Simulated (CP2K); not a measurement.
# BSiH4O2F (SMILES OB(F)O[SiH3]): PM3

What is the vertical ionisation energy of BSiH4O2F at PM3? 

Program for the calculation: CP2K 2026.2.

3 further runs of the same task are left out: 2 that didn't finish, 1 set aside as unsound or not needed.

## (1) Starting point

BSiH4O2F: 9 atoms, total charge 0, spin state singlet. SMILES: `OB(F)O[SiH3]`. The coordinates come from a PBE0-D4/def2-TZVP relaxation. This is one conformer, not always the lowest.

Bond lengths: O1–B2 1.359 Å, B2–F3 1.335 Å, B2–O4 1.347 Å, O4–Si5 1.655 Å, O1–H6 0.959 Å, Si5–H7 1.481 Å, Si5–H8 1.484 Å, Si5–H9 1.484 Å. Some angles: O1–B2–F3 120.0°, O1–B2–O4 121.1°, F3–B2–O4 118.9°, B2–O4–Si5 131.9°, B2–O1–H6 113.4°, O4–Si5–H7 106.4°, O4–Si5–H8 110.2°, O4–Si5–H9 110.2°, H7–Si5–H8 110.1°, H7–Si5–H9 110.1°.

## (2) The energy at PM3

molecule.pdb reads:

```
HETATM    1 O    MOL A   1      -1.614   0.557   0.394  1.00  0.00           O
HETATM    2 B    MOL A   1      -0.395   1.157   0.353  1.00  0.00           B
HETATM    3 F    MOL A   1      -0.277   2.451   0.658  1.00  0.00           F
HETATM    4 O    MOL A   1       0.709   0.467   0.006  1.00  0.00           O
HETATM    5 Si   MOL A   1       0.934  -1.115  -0.425  1.00  0.00          SI
HETATM    6 H    MOL A   1      -2.322   1.150   0.654  1.00  0.00           H
HETATM    7 H    MOL A   1       2.382  -1.274  -0.691  1.00  0.00           H
HETATM    8 H    MOL A   1       0.154  -1.428  -1.648  1.00  0.00           H
HETATM    9 H    MOL A   1       0.518  -2.011   0.682  1.00  0.00           H
END
```

mol.inp reads:

```
&FORCE_EVAL
 METHOD Quickstep
 &DFT
  &QS
   METHOD PM3
   EPS_DEFAULT 1.0E-10
   &SE
    &COULOMB
     CUTOFF [angstrom] 50
     RC_RANGE [angstrom] 0
    &END COULOMB
    &EXCHANGE
     CUTOFF [angstrom] 50
     RC_RANGE [angstrom] 0
    &END EXCHANGE
   &END SE
  &END QS
  &POISSON
   PERIODIC NONE
   POISSON_SOLVER ANALYTIC
  &END POISSON
  &SCF
   SCF_GUESS ATOMIC
   EPS_SCF 1.0E-06
   MAX_SCF 150
   ADDED_MOS 8
   &DIAGONALIZATION
    ALGORITHM STANDARD
   &END DIAGONALIZATION
   &MIXING
    METHOD DIRECT_P_MIXING
    ALPHA 0.4
   &END MIXING
  &END SCF
  &PRINT
   &MOMENTS
    PERIODIC F
    REFERENCE COM
    MAX_MOMENT 1
   &END MOMENTS
   &MO ON
    ENERGIES T
    OCCUPATION_NUMBERS T
    NDIGITS 6
    &EACH
     QS_SCF 0
    &END EACH
    ADD_LAST NUMERIC
   &END MO
   &HIRSHFELD OFF
   &END HIRSHFELD
  &END PRINT
 &END DFT
 &SUBSYS
  &CELL
   ABC 12.7 12.5 10.3
   PERIODIC NONE
  &END CELL
  &TOPOLOGY
   COORD_FILE_NAME molecule.pdb
   COORD_FILE_FORMAT PDB
   CONN_FILE_FORMAT OFF
   &CENTER_COORDINATES
   &END CENTER_COORDINATES
  &END TOPOLOGY
 &END SUBSYS
&END FORCE_EVAL

&GLOBAL
 PROJECT_NAME mol
 RUN_TYPE ENERGY
 PRINT_LEVEL MEDIUM
&END GLOBAL
```

Run with:

```sh
$ OMP_NUM_THREADS=1 cp2k.psmp -i mol.inp -o mol.out
```

The program printed:

```text
CP2K| version string:                                       CP2K version 2026.2
[...]
 GLOBAL| Method name                                                        CP2K
[...]
 GLOBAL| Run type                                                         ENERGY
[...]
                             - Atoms:                                          9
[...]
                             - Spherical basis functions:                     24
[...]
 Number of electrons:                                                         30
[...]
     1 P_Mix/Diag. 0.40E+00    0.0     0.79929862       -39.4081351620 -3.94E+01
[...]
    16 DIIS/Diag.  0.11E-06    0.0     0.00000020       -45.0163801150 -2.42E-12
  *** SCF run converged in    16 steps ***
  Core-core repulsion energy [eV]:                           2029.40986030621025
  Core Hamiltonian energy [eV]:                             -2045.58860315474067
  Two-electron integral energy [eV]:                        -2417.55851258830216
  Electronic energy [eV]:                                   -3254.36785944889152
  Total energy [eV]:                                        -1224.95799914268127
  Atomic reference energy [eV]:                              1213.99967470916818
  Heat of formation [kcal/mol]:                              -252.70498477826453
[...]
 SE_DIPOLE| Moment [Debye]          0.63767974       1.14281085       0.18251774
 SE_DIPOLE| Derivative [a.u.]       0.00000000       0.00000000       0.00000000
 ENERGY| Total FORCE_EVAL ( QS ) energy [hartree]            -45.016380115028241
[...]
```

It took 1.3 s on 1 thread of Intel Xeon at 2.70GHz, shared host; peak memory 0.18 GiB.

## (3) The doublet cation, same level

molecule.pdb is that of step 2.

run.inp reads:

```
&GLOBAL
   PROJECT_NAME run
   RUN_TYPE ENERGY
   PRINT_LEVEL MEDIUM
&END GLOBAL

&FORCE_EVAL
   METHOD QUICKSTEP
   &DFT
      CHARGE 1
      MULTIPLICITY 2
      UKS T
      &QS
         METHOD PM3
         EPS_DEFAULT 1.0E-10
         &SE
            &COULOMB
               CUTOFF [angstrom] 50
               RC_RANGE [angstrom] 0
            &END COULOMB
            &EXCHANGE
               CUTOFF [angstrom] 50
               RC_RANGE [angstrom] 0
            &END EXCHANGE
         &END SE
      &END QS
      &POISSON
         PERIODIC NONE
         POISSON_SOLVER ANALYTIC
      &END POISSON
      &SCF
         SCF_GUESS ATOMIC
         EPS_SCF 1.0E-06
         MAX_SCF 150
         ADDED_MOS 8
         &DIAGONALIZATION
            ALGORITHM STANDARD
         &END DIAGONALIZATION
         &MIXING
            METHOD DIRECT_P_MIXING
            ALPHA 0.4
         &END MIXING
      &END SCF
      &PRINT
         &MOMENTS
            PERIODIC F
            REFERENCE COM
            MAX_MOMENT 1
         &END MOMENTS
         &MO ON
            ENERGIES T
            OCCUPATION_NUMBERS T
            NDIGITS 6
            &EACH
               QS_SCF 0
            &END EACH
            ADD_LAST NUMERIC
         &END MO
         &HIRSHFELD OFF
         &END HIRSHFELD
      &END PRINT
   &END DFT
   &SUBSYS
      &CELL
         ABC 12.7 12.5 10.3
         PERIODIC NONE
      &END CELL
      &TOPOLOGY
         COORD_FILE_NAME molecule.pdb
         COORD_FILE_FORMAT PDB
         CONN_FILE_FORMAT OFF
         &CENTER_COORDINATES
         &END CENTER_COORDINATES
      &END TOPOLOGY
   &END SUBSYS
&END FORCE_EVAL
```

Run with:

```sh
$ OMP_NUM_THREADS=1 cp2k.psmp -i run.inp > run.out 2>&1
```

The program printed:

```text
CP2K| version string:                                       CP2K version 2026.2
[...]
 GLOBAL| Method name                                                        CP2K
[...]
 GLOBAL| Run type                                                         ENERGY
[...]
                             - Atoms:                                          9
[...]
                             - Spherical basis functions:                     24
[...]
 Number of electrons:                                                         15
[...]
     1 P_Mix/Diag. 0.40E+00    0.0     0.41555000       -38.9126703852 -3.89E+01
[...]
    36 DIIS/Diag.  0.34E-06    0.0     0.00000060       -44.6418856982  2.77E-12
  *** SCF run converged in    36 steps ***
  Core-core repulsion energy [eV]:                           2029.40986030621025
  Core Hamiltonian energy [eV]:                             -2015.72173861588840
  Two-electron integral energy [eV]:                        -2456.91121900866574
  Electronic energy [eV]:                                   -3244.17734812022127
  Total energy [eV]:                                        -1214.76748781401125
  Atomic reference energy [eV]:                              1213.99967470916818
  Heat of formation [kcal/mol]:                               -17.70619223304803
[...]
 SE_DIPOLE| Moment [Debye]         -3.25528782       5.68216845       1.92532947
 SE_DIPOLE| Derivative [a.u.]       0.00000000       0.00000000       0.00000000
 ENERGY| Total FORCE_EVAL ( QS ) energy [hartree]            -44.641885698191928
[...]
```

Wall time 1.6 s (1 thread of Intel Xeon at 2.70GHz, shared host); peak memory 0.18 GiB.

## (4) What came out

Level: PM3.

| quantity | value |
| --- | --- |
| singlet BSiH4O2F: total energy | -45.01638 Eh |
| singlet BSiH4O2F: dipole moment | 1.32 D |
| singlet BSiH4O2F: HOMO energy | -10.45 eV |
| singlet BSiH4O2F: LUMO energy | 0.79 eV |
| singlet BSiH4O2F: HOMO–LUMO gap | 11.23 eV |
| singlet BSiH4O2F: heat of formation | -252.7 kcal/mol |
| doublet cation: total energy | -44.64189 Eh |
| doublet cation: HOMO energy (highest over α and β) | -15.48 eV |
| doublet cation: LUMO energy (lowest over α and β) | -9.76 eV |
| doublet cation: heat of formation | -17.7 kcal/mol |
| vertical ionisation energy (to the doublet cation) | 10.191 eV |

**Reading.** The vertical ionisation energy comes to 10.19 eV (235 kcal/mol).
